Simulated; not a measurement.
# TiWN3: the cost of one run

Computed with an electronic-structure code (DFT PBE, scalar-relativistic, plane waves, PAW, unless a step's input says otherwise).

### Step 1. The structure to begin with

It takes space group P4/mmm (No. 123, tetragonal). Conventional cell: a = 3.660 Å, b = 3.660 Å, c = 3.807 Å, α = 90.00°, β = 90.00°, γ = 90.00°. Around Ti (site symmetry 4/mmm) lie 12 N at 2.59 to 2.64 Å. W (site symmetry 4/mmm) has 6 N at 1.83 to 1.90 Å as nearest neighbours. N (site symmetry 4/mmm) is surrounded by 2 W at 1.90 Å and 4 Ti at 2.59 Å. Around N (site symmetry mmm) lie 2 W at 1.83 Å and 4 Ti at 2.64 Å.

Structure file:

```cif
data_structure
_symmetry_space_group_name_H-M 'P4/mmm'
_symmetry_Int_Tables_number 123
_cell_length_a 3.6600
_cell_length_b 3.6600
_cell_length_c 3.8072
_cell_angle_alpha 90.000
_cell_angle_beta 90.000
_cell_angle_gamma 90.000
_cell_volume 51.00
loop_
_atom_site_label
_atom_site_type_symbol
_atom_site_symmetry_multiplicity
_atom_site_Wyckoff_symbol
_atom_site_fract_x
_atom_site_fract_y
_atom_site_fract_z
_atom_site_occupancy
Ti1 Ti 1 d 0.50000 0.50000 0.50000 1
W1 W 1 a 0.00000 0.00000 0.00000 1
N1 N 1 b 0.00000 0.00000 0.50000 1
N2 N 2 f 0.50000 0.00000 0.00000 1
```

Recipe of the guess: species swapped into a database cell of LaCuO3 (P4/mmm, No. 123), with Ti on the La sites, W on the Cu sites and N on the O sites. The dimensions are guesses.

### Step 2. The guess as it stands, on a coarse mesh

File input.yaml:

```yaml
crystal:
  lattice:
    - [3.65995111, 0.0, 0.0]
    - [0.0, 3.65995111, 0.0]
    - [0.0, 0.0, 3.8071649]
  atoms:
    - { symbol: Ti, position: [0.5, 0.5, 0.5], spin: 1.0 }
    - { symbol: W, position: [0.0, 0.0, 0.0] }
    - { symbol: "N", position: [0.0, 0.0, 0.5] }
    - { symbol: "N", position: [0.5, 0.0, 0.0] }
    - { symbol: "N", position: [0.0, 0.5, 0.0] }
basis:
  ecutwfc: 420
kpoints:
  mp_grid: { grid: [6, 6, 4] }
hamiltonian:
  xc: pbe
scf:
  occupations: { method: gaussian, width: 0.1 }
  lower_state_search: "off"
output:
  forces: true
  stress: true
  eigenvalues: true
  populations: true
magnetization:
  spin_polarized: true
```

Command:

```console
$ dft run input.yaml --threads 1 --pin off --max-ram 2560MiB --backend cpu --events-out ev --progress --plain --runs-dir out
```

Q: Estimate wall time and peak memory on 1 thread of AMD EPYC 9R45 (Zen 5), shared host.

About 3.1 s, with a peak of 0.44 GiB.
